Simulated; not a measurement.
**Ba3MgCd: one candidate structure**

Aim: relax Ba3MgCd from this start, cubic perovskite type (Pm-3m, No. 221), and see where it ends.

Method: DFT PBE, scalar-relativistic, plane waves, PAW.

1 further run of the same task is left out (it didn't finish).

## 1. The structure to begin with

Symmetry: Pm-3m, No. 221, cubic system. Conventional cell: a = 5.282 Å, b = 5.282 Å, c = 5.282 Å, α = 90.00°, β = 90.00°, γ = 90.00°. Ba (site symmetry 4/mmm) is surrounded by 2 Cd at 2.64 Å. Mg (site symmetry m-3m) has 12 Ba at 3.74 Å in its first shell of neighbours. Around Cd (site symmetry m-3m) lie 6 Ba at 2.64 Å.

Coordinates:

```xyz
5
Lattice="5.2823 0.0000 0.0000 0.0000 5.2823 0.0000 0.0000 0.0000 5.2823" Properties=species:S:1:pos:R:3 pbc="T T T"
Ba    0.0000    2.6412    2.6412
Ba    2.6412    0.0000    2.6412
Ba    2.6412    2.6412    0.0000
Mg    0.0000    0.0000    0.0000
Cd    2.6412    2.6412    2.6412
```

## 2. A first look at the start

input.yaml

```yaml
crystal:
  lattice:
    - [5.2823344762, 0.0, 0.0]
    - [0.0, 5.2823344762, 0.0]
    - [0.0, 0.0, 5.2823344762]
  atoms:
    - { symbol: Ba, position: [0.0, 0.5, 0.5] }
    - { symbol: Ba, position: [0.5, 0.0, 0.5] }
    - { symbol: Ba, position: [0.5, 0.5, 0.0] }
    - { symbol: Mg, position: [0.0, 0.0, 0.0] }
    - { symbol: Cd, position: [0.5, 0.5, 0.5] }
basis:
  ecutwfc: 420
kpoints:
  mp_grid: { grid: [4, 4, 4] }
hamiltonian:
  xc: pbe
scf:
  occupations: { method: gaussian, width: 0.1 }
  lower_state_search: "off"
output:
  forces: true
  stress: true
  eigenvalues: true
```

On the command line:

```sh
> dft run input.yaml --threads 1 --pin off --max-ram 2560MiB --backend cpu --events-out ev --progress --plain --runs-dir out
```

Standard output, shortened:

```text
Warning: RAYON_NUM_THREADS=1 ignored (pool sized by the plan → 1); use --threads N
[...]
Pseudopotentials: kind: paw
Pseudopotential: Ba, paw, valence charge 10, recommended cutoff 420 eV (normal), Ba.paw
Pseudopotential: Mg, paw, valence charge 10, recommended cutoff 420 eV (normal), Mg.paw
Pseudopotential: Cd, paw, valence charge 20, recommended cutoff 420 eV (normal), Cd.paw
Functional definition: PBE
[...]
Crystal: 5 atoms, lattice volume = 147.393 Å³
Basis set: ecut = 420 eV, 2897 PW (Γ), exchange–correlation on 72×72×72 points (8 copies of the dense FFT grid, shifted against one another)
Bands: 36, of which v1, the nominal top of the filled ones, is band 30 counted from 1 (29 counted from 0)
[...]
SCF converged after 8 iterations
Free energy (F): -28018.951465 eV
[...]
E sigma→0 (E₀):  -28018.940177 eV
Entropy (-TS):   -0.022578 eV (-4.516 meV/atom)
Fermi energy:    11.442695 eV
[...]
--- Forces (eV/Å), atoms counted from 1 ---
  atom   1  Ba     0.00000000     0.00000000    -0.00000000
  atom   2  Ba     0.00000000     0.00000000     0.00000000
  atom   3  Ba    -0.00000000     0.00000000    -0.00000000
  atom   4  Mg    -0.00000000     0.00000000    -0.00000000
  atom   5  Cd     0.00000000     0.00000000     0.00000000
[...]
--- Stress (GPa, compression-positive) ---
       27.992290       0.000000       0.000000
        0.000000      27.992290       0.000000
        0.000000       0.000000      27.992290
  P = ⅓ Tr σ = 27.9923 GPa (279.923 kbar)
--- Band table (eV; the first three rows and the last of 10) ---
[...]
```

It took 3.7 s on 1 thread of Arm Neoverse V2, shared host; peak memory 0.39 GiB.

The probe gives pressure 28.0 GPa, largest force 0.00 eV/Å, gap on this mesh none (metal). Stress or forces are large, so a loose relaxation on a coarse mesh comes first.

## 3. Coarse relaxation

input.yaml, as its differences from that of step 2:

```diff
@@ -24 +24,6 @@
   eigenvalues: true
+relax:
+  adjacent_minimum: "off"
+  f_tol: 0.04
+  max_steps: 70
+  cell: { stress_tol: 0.4 }
```

On the command line:

```sh
> dft run input.yaml --threads 1 --pin off --max-ram 2560MiB --backend cpu --events-out ev --progress --plain --runs-dir out
```

Standard output:

```text
Warning: RAYON_NUM_THREADS=1 ignored (pool sized by the plan → 1); use --threads N
Engine: dft, aarch64-unknown-linux-gnu
[... 5 set-up lines as earlier in the session ...]
  parameter kappa = 0.804
  parameter beta = 0.06672455060314922
  exchange = pbe_x(kappa = kappa, mu = beta*pi^2/3)
  correlation = pbe_c(beta = beta)
Crystal: 5 atoms, lattice volume = 147.393 Å³
Basis set: ecut = 420 eV, 2897 PW (Γ), exchange–correlation on 72×72×72 points (8 copies of the dense FFT grid, shifted against one another)
Bands: 36, of which v1, the nominal top of the filled ones, is band 30 counted from 1 (29 counted from 0)
Symmetry: 48 space group operations
Space group: Pm-3m (ITA 221), of the structure as read, at distance tolerance 5.3e-5 Å
k-points: 10 of 64
Non-local potential: Ba, projectors of the file, l = 0: 3, l = 1: 2, l = 2: 2, l = 3: 2
Non-local potential: Mg, projectors of the file, l = 0: 3, l = 1: 2, l = 2: 1
Non-local potential: Cd, projectors of the file, l = 0: 3, l = 1: 2, l = 2: 2, l = 3: 1
PAW form: soft (Blöchl's): semilocal exchange-correlation on the pseudo side does not see the compensation charge
PAW one-centre angular grid: Ba, 194 points (default); XC on 64 Gauss nodes
PAW one-centre angular grid: Mg, 110 points (default); XC on 64 Gauss nodes
PAW one-centre angular grid: Cd, 590 points (default); XC on 64 Gauss nodes
Initial density: superposition of atomic densities (neutral atoms: chi_scale 0, normalization atom), corrected by the library's trained network
Initial wavefunctions: pseudopotential atomic-orbital guess
Functional: x = pbe(κ = 0.804, μ = 0.2195149727645171), c = pbe(β = 0.06672455060314922)
SCF iter   1: F=—  HF=-28019.175983 eV  |F-HF|=—  |Δ(HF+E_count)|=         —  Δρ=1.32e-2  dr2=9.05e-1  ethr=1.77e-3  ⟨swp⟩=9.0  Hψ=1914  notcnv=0
preconditioner: auto → Resta (q_TF=auto, 2.349 Å⁻¹)  ε∞=3.8  [insulator: Δε(μ)=0.097 eV  Ē_g=11.276 eV  σ=0.100 eV  W_gap=0.51  n_scr=26 (ndim 8)  ℏωp=18.9 eV  f_vac=0.000  D(μ)=5.35/eV (n_scr^D=32)  ε∞_Penn≈3.8]
SCF iter   2: F=—  HF=-28018.965872 eV  |F-HF|=—  |Δ(HF+E_count)|=   2.10e-1  Δρ=5.13e-3  dr2=4.06e-2  ethr=1.51e-3  ⟨swp⟩=2.9  Hψ=654  notcnv=0  defer=3
preconditioner: auto → Kerker (q_TF=auto, 2.349 Å⁻¹)  [metal: Δε(μ)=0.057 eV  Ē_g=11.062 eV  σ=0.100 eV  W_gap=0.30  n_scr=26 (ndim 8)  ℏωp=18.9 eV  f_vac=0.000  D(μ)=4.18/eV (n_scr^D=26)]
SCF iter   3: F=—  HF=-28018.954854 eV  |F-HF|=—  |Δ(HF+E_count)|=   1.10e-2  Δρ=2.21e-3  dr2=1.08e-2  ethr=6.77e-5  ⟨swp⟩=2.3  Hψ=611  notcnv=0  defer=3
SCF iter   4: F=—  HF=-28018.951760 eV  |F-HF|=—  |Δ(HF+E_count)|=   3.09e-3  Δρ=6.71e-4  dr2=1.62e-3  ethr=1.80e-5  ⟨swp⟩=2.0  Hψ=497  notcnv=0  defer=3
SCF iter   5: F=—  HF=-28018.951401 eV  |F-HF|=—  |Δ(HF+E_count)|=   3.59e-4  Δρ=1.43e-4  dr2=5.30e-5  ethr=2.71e-6  ⟨swp⟩=2.1  Hψ=617  notcnv=0  defer=3
SCF iter   6: F=—  HF=-28018.951466 eV  |F-HF|=—  |Δ(HF+E_count)|=   6.50e-5  Δρ=3.60e-5  dr2=3.01e-6  ethr=8.83e-8  ⟨swp⟩=2.0  Hψ=657  notcnv=0  defer=3
SCF iter   7: F=—  HF=-28018.951465 eV  |F-HF|=—  |Δ(HF+E_count)|=   6.09e-7  Δρ=1.25e-5  dr2=3.05e-7  ethr=5.02e-9  ⟨swp⟩=2.0  Hψ=649  notcnv=0  defer=3
SCF iter   8: F=-28018.951465 eV  HF=-28018.951465 eV  |F-HF|=6.25e-9  |Δ(HF+E_count)|=   7.44e-8  Δρ=3.93e-6  dr2=2.73e-8  ethr=1.67e-10  ⟨swp⟩=9.2  Hψ=1761  notcnv=0
SCF 1 converged in 8 iterations: F = -28018.951465 eV  dr2 = 2.73e-8
relax step   1: F+E_penalty+E_count = -28018.95146534 eV  Δ(F+E_penalty+E_count) = +0.000e0 eV  max|allowed force component| = 1.549e-29 eV/Å  Δτ_max = 0.0000 Å  P = +27.992 GPa  Ω = 147.393 Å³  (8 SCF iters, dr2 threshold 1.00e-7 eV, accepted)
Crystal: 5 atoms, lattice volume = 170.017 Å³
Basis set: ecut = 420 eV, 3287 PW (Γ), exchange–correlation on 72×72×72 points (8 copies of the dense FFT grid, shifted against one another)
Initial density: handed on by an earlier stage of this run
Initial wavefunctions: those handed on with the density
iter 1 solved again at ethr=3.46e-4 eV; its pass at ethr=3.10e-3 eV (dr2=2.08e-1 eV) is discarded
SCF iter   1: F=—  HF=-28022.145582 eV  |F-HF|=—  |Δ(HF+E_count)|=         —  Δρ=8.24e-3  dr2=2.10e-1  ethr=3.46e-4  ⟨swp⟩=2.0  Hψ=2339  notcnv=0
preconditioner: auto → Resta (q_TF=auto, 2.294 Å⁻¹)  ε∞=3.6  [insulator: Δε(μ)=0.138 eV  Ē_g=10.900 eV  σ=0.100 eV  W_gap=0.66  n_scr=32 (ndim 8)  ℏωp=17.6 eV  f_vac=0.000  D(μ)=5.73/eV (n_scr^D=32)  ε∞_Penn≈3.6]
SCF iter   2: F=—  HF=-28022.089465 eV  |F-HF|=—  |Δ(HF+E_count)|=   5.61e-2  Δρ=4.02e-3  dr2=2.44e-2  ethr=3.46e-4  ⟨swp⟩=2.1  Hψ=544  notcnv=0
SCF iter   3: F=—  HF=-28022.082969 eV  |F-HF|=—  |Δ(HF+E_count)|=   6.50e-3  Δρ=1.53e-3  dr2=4.91e-3  ethr=4.07e-5  ⟨swp⟩=2.7  Hψ=677  notcnv=0
SCF iter   4: F=—  HF=-28022.081555 eV  |F-HF|=—  |Δ(HF+E_count)|=   1.41e-3  Δρ=2.77e-4  dr2=9.68e-5  ethr=8.18e-6  ⟨swp⟩=2.4  Hψ=620  notcnv=0
SCF iter   5: F=—  HF=-28022.081805 eV  |F-HF|=—  |Δ(HF+E_count)|=   2.50e-4  Δρ=6.87e-5  dr2=5.15e-6  ethr=1.61e-7  ⟨swp⟩=2.2  Hψ=651  notcnv=0
SCF iter   6: F=-28022.081807 eV  HF=-28022.081807 eV  |F-HF|=6.25e-8  |Δ(HF+E_count)|=   2.23e-6  Δρ=1.14e-5  dr2=2.61e-7  ethr=8.33e-10  ⟨swp⟩=10.5  Hψ=2334  notcnv=0
SCF 2 converged in 6 iterations: F = -28022.081807 eV  dr2 = 2.61e-7
relax step   2: F+E_penalty+E_count = -28022.08180744 eV  Δ(F+E_penalty+E_count) = -3.130e0 eV  max|allowed force component| = 1.146e-28 eV/Å  Δτ_max = 0.0000 Å  P = +17.021 GPa  Ω = 170.017 Å³  energy of the carried Pulay correction = -1.794e-3 eV  (6 SCF iters, dr2 threshold 5.00e-7 eV, accepted)
Crystal: 5 atoms, lattice volume = 194.846 Å³
Basis set: ecut = 420 eV, 3791 PW (Γ), exchange–correlation on 72×72×72 points (8 copies of the dense FFT grid, shifted against one another)
iter 1 solved again at ethr=2.57e-4 eV; its pass at ethr=3.10e-3 eV (dr2=1.54e-1 eV) is discarded
SCF iter   1: F=—  HF=-28024.132197 eV  |F-HF|=—  |Δ(HF+E_count)|=         —  Δρ=6.80e-3  dr2=1.57e-1  ethr=2.57e-4  ⟨swp⟩=2.1  Hψ=2464  notcnv=0
preconditioner: auto → Kerker (q_TF=auto, 2.242 Å⁻¹)  [metal: Δε(μ)=0.040 eV  Ē_g=10.663 eV  σ=0.100 eV  W_gap=0.22  n_scr=32 (ndim 8)  ℏωp=16.4 eV  f_vac=0.000  D(μ)=12.29/eV (n_scr^D=122)]
SCF iter   2: F=—  HF=-28024.095564 eV  |F-HF|=—  |Δ(HF+E_count)|=   3.66e-2  Δρ=3.25e-3  dr2=3.05e-2  ethr=2.57e-4  ⟨swp⟩=2.0  Hψ=490  notcnv=0
SCF iter   3: F=—  HF=-28024.088597 eV  |F-HF|=—  |Δ(HF+E_count)|=   6.97e-3  Δρ=1.15e-3  dr2=3.62e-3  ethr=5.08e-5  ⟨swp⟩=2.1  Hψ=566  notcnv=0
SCF iter   4: F=—  HF=-28024.087874 eV  |F-HF|=—  |Δ(HF+E_count)|=   7.23e-4  Δρ=2.07e-4  dr2=2.42e-4  ethr=6.04e-6  ⟨swp⟩=2.2  Hψ=671  notcnv=0
SCF iter   5: F=—  HF=-28024.088435 eV  |F-HF|=—  |Δ(HF+E_count)|=   5.60e-4  Δρ=6.63e-5  dr2=1.47e-5  ethr=4.03e-7  ⟨swp⟩=2.2  Hψ=650  notcnv=0
SCF iter   6: F=—  HF=-28024.088433 eV  |F-HF|=—  |Δ(HF+E_count)|=   1.38e-6  Δρ=3.96e-5  dr2=3.12e-6  ethr=2.45e-8  ⟨swp⟩=2.5  Hψ=739  notcnv=0
SCF iter   7: F=-28024.088432 eV  HF=-28024.088432 eV  |F-HF|=7.83e-8  |Δ(HF+E_count)|=   7.56e-7  Δρ=7.24e-6  dr2=1.51e-7  ethr=8.33e-10  ⟨swp⟩=7.7  Hψ=2412  notcnv=0
SCF 3 converged in 7 iterations: F = -28024.088432 eV  dr2 = 1.51e-7
relax step   3: F+E_penalty+E_count = -28024.08843229 eV  Δ(F+E_penalty+E_count) = -2.007e0 eV  max|allowed force component| = 3.388e-29 eV/Å  Δτ_max = 0.0000 Å  P = +9.609 GPa  Ω = 194.846 Å³  energy of the carried Pulay correction = -3.492e-3 eV  (7 SCF iters, dr2 threshold 5.00e-7 eV, accepted)
[... 12 lines left out ...]
relax step   4: F+E_penalty+E_count = -28025.26607813 eV  Δ(F+E_penalty+E_count) = -1.178e0 eV  max|allowed force component| = 7.989e-29 eV/Å  Δτ_max = 0.0000 Å  P = +4.632 GPa  Ω = 221.981 Å³  energy of the carried Pulay correction = -5.092e-3 eV  (7 SCF iters, dr2 threshold 5.00e-7 eV, accepted)
[... 12 lines left out ...]
relax step   5: F+E_penalty+E_count = -28025.73495220 eV  Δ(F+E_penalty+E_count) = -4.689e-1 eV  max|allowed force component| = 1.695e-29 eV/Å  Δτ_max = 0.0000 Å  P = +0.469 GPa  Ω = 252.315 Å³  energy of the carried Pulay correction = -6.632e-3 eV  (7 SCF iters, dr2 threshold 5.00e-7 eV, accepted)
[... 9 lines left out ...]
relax step   6: F+E_penalty+E_count = -28025.74016200 eV  Δ(F+E_penalty+E_count) = -5.210e-3 eV  max|allowed force component| = 6.844e-30 eV/Å  Δτ_max = 0.0000 Å  P = -0.030 GPa  Ω = 256.254 Å³  energy of the carried Pulay correction = -6.816e-3 eV  (5 SCF iters, dr2 threshold 5.00e-7 eV, accepted)
[... 12 lines left out ...]
relax step   7: F+E_penalty+E_count = -28026.04229190 eV  Δ(F+E_penalty+E_count) = -3.021e-1 eV  max|allowed force component| = 8.264e-29 eV/Å  Δτ_max = 0.0000 Å  P = +1.853 GPa  Ω = 256.254 Å³  stress off target by 1.85e0 GPa  SCF on the basis re-selected at this cell (its energy is not comparable with the rows above)  (7 SCF iters)
[... 12 lines left out ...]
relax step   8: F+E_penalty+E_count = -28026.17023019 eV  Δ(F+E_penalty+E_count) = -1.279e-1 eV  max|allowed force component| = 4.205e-29 eV/Å  Δτ_max = 0.0000 Å  P = +0.907 GPa  Ω = 271.408 Å³  energy of the carried Pulay correction = -6.964e-4 eV  (6 SCF iters, dr2 threshold 5.00e-7 eV, accepted)
[... 11 lines left out ...]
relax step   9: F+E_penalty+E_count = -28026.21976903 eV  Δ(F+E_penalty+E_count) = -4.954e-2 eV  max|allowed force component| = 4.797e-29 eV/Å  Δτ_max = 0.0000 Å  P = +0.122 GPa  Ω = 287.691 Å³  energy of the carried Pulay correction = -1.675e-3 eV  (6 SCF iters, dr2 threshold 5.00e-7 eV, accepted)
iter 1 solved again at ethr=1.09e-6 eV; its pass at ethr=3.10e-3 eV (dr2=6.54e-4 eV) is discarded
SCF iter   1: F=—  HF=-28026.220777 eV  |F-HF|=—  |Δ(HF+E_count)|=         —  Δρ=7.95e-5  dr2=2.86e-6  ethr=1.09e-6  ⟨swp⟩=3.1  Hψ=2883  notcnv=0
preconditioner: auto → Kerker (q_TF=auto, 2.101 Å⁻¹)  [metal: Δε(μ)=0.029 eV  Ē_g=6.121 eV  σ=0.100 eV  W_gap=0.16  n_scr=32 (ndim 8)  ℏωp=9.8 eV  f_vac=0.000  D(μ)=13.77/eV (n_scr^D=122)]
SCF iter   2: F=—  HF=-28026.220820 eV  |F-HF|=—  |Δ(HF+E_count)|=   4.32e-5  Δρ=3.91e-5  dr2=8.96e-7  ethr=4.76e-9  ⟨swp⟩=2.2  Hψ=662  notcnv=0
SCF iter   3: F=—  HF=-28026.220832 eV  |F-HF|=—  |Δ(HF+E_count)|=   1.15e-5  Δρ=9.15e-6  dr2=8.94e-8  ethr=1.49e-9  ⟨swp⟩=2.0  Hψ=451  notcnv=0
SCF iter   4: F=—  HF=-28026.220832 eV  |F-HF|=—  |Δ(HF+E_count)|=   3.57e-7  Δρ=1.66e-6  dr2=1.81e-8  ethr=1.49e-10  ⟨swp⟩=2.1  Hψ=658  notcnv=0
SCF iter   5: F=-28026.220832 eV  HF=-28026.220832 eV  |F-HF|=1.53e-10  |Δ(HF+E_count)|=   8.59e-9  Δρ=4.10e-7  dr2=1.28e-9  ethr=5.33e-12  ⟨swp⟩=5.2  Hψ=1625  notcnv=0
SCF 10 converged in 5 iterations: F = -28026.220832 eV  dr2 = 1.28e-9
relax step  10: F+E_penalty+E_count = -28026.22083199 eV  Δ(F+E_penalty+E_count) = -1.063e-3 eV  max|allowed force component| = 2.820e-29 eV/Å  Δτ_max = 0.0000 Å  P = +0.116 GPa  Ω = 287.691 Å³  stress off target by 1.16e-1 GPa  SCF on the basis re-selected at this cell (its energy is not comparable with the rows above)  (5 SCF iters)
basis re-selected at this cell: Δ(F+E_penalty+E_count) = -1.063e-3 eV, ΔP = -0.005 GPa vs the last step (what re-selecting the basis moved, of the pressure what is left beyond the Pulay correction that the steps carried, after the strain that the cell walked since its last selection, with what the two solves' SCF thresholds leave and, on support functions, any second-order correction that the steps lacked; it is no measure of the basis error at this ecutwfc). This SCF's stress stands 1.16e-1 GPa from its target on what of the cell is left free (relax.cell.stress_tol is 4.00e-1 GPa) and its largest allowed force component is 2.82e-29 eV/Å (relax.f_tol is 4.00e-2 eV/Å): within both
SCF converged after 5 iterations
Free energy (F): -28026.220832 eV
Harris-Foulkes:  -28026.220832 eV  (|F-HF|=1.53e-10)
Internal energy: -28026.151989 eV  (E = F + TS)
E sigma→0 (E₀):  -28026.186411 eV
Entropy (-TS):   -0.068843 eV (-13.769 meV/atom)
Fermi energy:    5.046613 eV
--- Per-component energies (eV) ---
  E_band       = -1242.738735
  E_kinetic    = 1078.317242
  E_local      = -8579.520056  (includes V_loc(G=0)·N_el)
  E_nonlocal   = 297.500480
  E_hartree    = 3646.355784
  E_xc         = -704.067015
  E_vxc        = -658.110653  (∫ρ·V_xc dr)
  E_paw        = -20051.386980  (= ΣΔE_a)
  E_vpaw       = -673.638474  (= ΣTr[D̂ρ^β])
  E_aug_tail   = 0.000004  (compensation charges beyond the density's cutoff)
  E_ewald      = -3713.351449
  E_smearing   = -0.068843  (= −TS)
  E_closure    = 0.000000  (closes the sum)
  Σ components = -28026.220832   (vs F -28026.220832, Δ=0.00e0)
--- Forces (eV/Å), atoms counted from 1 ---
  atom   1  Ba     0.00000000    -0.00000000    -0.00000000
  atom   2  Ba     0.00000000    -0.00000000     0.00000000
  atom   3  Ba     0.00000000     0.00000000     0.00000000
  atom   4  Mg     0.00000000    -0.00000000     0.00000000
  atom   5  Cd    -0.00000000     0.00000000    -0.00000000
  max |Σ_I F_I| component: 2.73e-29 eV/Å
--- Stress (GPa, compression-positive) ---
        0.116239      -0.000000       0.000000
       -0.000000       0.116239       0.000000
        0.000000       0.000000       0.116239
  P = ⅓ Tr σ = 0.1162 GPa (1.162 kbar)
--- Band table (eV; the first three rows and the last of 10) ---
  k-point 0: bands = ["-98.0911", "-71.9566", "-59.1273", "-59.1273", "-59.1273", "-38.7152", "-38.7152", "-38.7152", "-24.0148", "-23.9916", "-23.9916", "-9.3075", "-9.3075", "-9.3075", "-9.1838", "-9.1838", "-9.1838", "-9.0903", "-9.0903", "-9.0903", "-4.0344", "-4.0344", "-3.9486", "-3.9486", "-3.9486", "0.3458", "2.2069", "5.0215", "5.0215", "5.4314", "5.4314", "5.4314", "5.5576", "5.5576", "5.5576", "6.7090"]
  k-point 1: bands = ["-98.0911", "-71.9566", "-59.1273", "-59.1273", "-59.1273", "-38.7152", "-38.7152", "-38.7152", "-24.0117", "-23.9943", "-23.9915", "-9.2907", "-9.2907", "-9.2899", "-9.1904", "-9.1904", "-9.1853", "-9.1393", "-9.1024", "-9.1024", "-4.0343", "-3.9816", "-3.9485", "-3.9415", "-3.9415", "0.5934", "2.3358", "4.3461", "5.3056", "5.3056", "5.3138", "5.4666", "5.4666", "5.5411", "5.5924", "5.9718"]
  k-point 2: bands = ["-98.0911", "-71.9566", "-59.1273", "-59.1273", "-59.1273", "-38.7152", "-38.7152", "-38.7152", "-24.0070", "-23.9986", "-23.9915", "-9.2673", "-9.2673", "-9.2371", "-9.2229", "-9.2037", "-9.2037", "-9.1868", "-9.1144", "-9.1144", "-4.0343", "-3.9485", "-3.9345", "-3.9345", "-3.9305", "0.9286", "2.4242", "3.9794", "4.7004", "5.2072", "5.2072", "5.3795", "5.3795", "5.6940", "5.7993", "6.5974"]
  k-point 9: bands = ["-98.0911", "-71.9566", "-59.1273", "-59.1273", "-59.1273", "-38.7152", "-38.7152", "-38.7152", "-23.9986", "-23.9986", "-23.9986", "-9.4307", "-9.2938", "-9.2938", "-9.2938", "-9.1350", "-9.1350", "-9.1165", "-9.1165", "-9.1165", "-3.9214", "-3.9214", "-3.9214", "-3.8629", "-3.8629", "2.1978", "2.6863", "3.6403", "3.6403", "3.6403", "5.1041", "5.1041", "5.1041", "6.4667", "6.4667", "6.4667"]
--- Relaxed structure (8 steps of the walk, 8 accepted, 2 SCFs on fresh bases) ---
  F+E_penalty+E_count = -28026.22083199 eV   max|allowed force component| = 2.820e-29 eV/Å   (the final SCF, on the basis selected at the relaxed cell)
  cell:  # Å, volume = 287.6906 Å³
    - [6.601488447774349, -1.4153578914220783e-33, -1.4123486258839727e-33]
    - [8.957580418426049e-34, 6.601488447774349, 1.6691392851356043e-33]
    - [-2.5679065925163142e-33, 1.6691392851356043e-33, 6.60148844777435]
  atoms:
    - { symbol: Ba, position: [-4.45303600645495e-36, 0.5, 0.5] }
    - { symbol: Ba, position: [0.5, 2.3546970784791012e-36, 0.5] }
    - { symbol: Ba, position: [0.5, 0.5, 2.186321532855416e-48] }
    - { symbol: Mg, position: [2.2407601236371166e-36, -6.950154279346858e-36, 6.646322398309358e-37] }
    - { symbol: Cd, position: [0.5, 0.5, 0.5] }
```

It took 46 s on 1 thread of Arm Neoverse V2, shared host; peak memory 0.5 GiB.

Relaxation path:

```csv
step,E - E(step 1) (eV/cell),largest force component (eV/Å),pressure (GPa),volume (Å³)
1,0.0000,0.0000,27.99,147.39
2,-3.1303,0.0000,17.02,170.02
3,-5.1370,0.0000,9.61,194.85
4,-6.3146,0.0000,4.63,221.98
5,-6.7835,0.0000,0.47,252.32
6,-6.7887,0.0000,-0.03,256.25
7,-7.0908,0.0000,1.85,256.25
8,-7.2188,0.0000,0.91,271.41
9,-7.2683,0.0000,0.12,287.69
10,-7.2694,0.0000,0.12,287.69
```

Step 1 is the start. Steps 7, 10 each repeat the geometry before them on a plane-wave basis chosen anew, so the energy can jump there without any move.

|  | before | after | change |
| --- | --- | --- | --- |
| a (Å) | 5.282 | 6.601 | +25.0 % |
| b (Å) | 5.282 | 6.601 | +25.0 % |
| c (Å) | 5.282 | 6.601 | +25.0 % |
| volume (Å³/atom) | 29.48 | 57.54 | +95.2 % |
| shortest distance (Å) | 2.641 | 3.301 | +25.0 % |
| space group (0.01 Å) | Pm-3m | Pm-3m | same |

Forces and stress were held to the start's 48 operations: a distortion of lower symmetry was not tested.

(Part 1 of 3 ends here.)
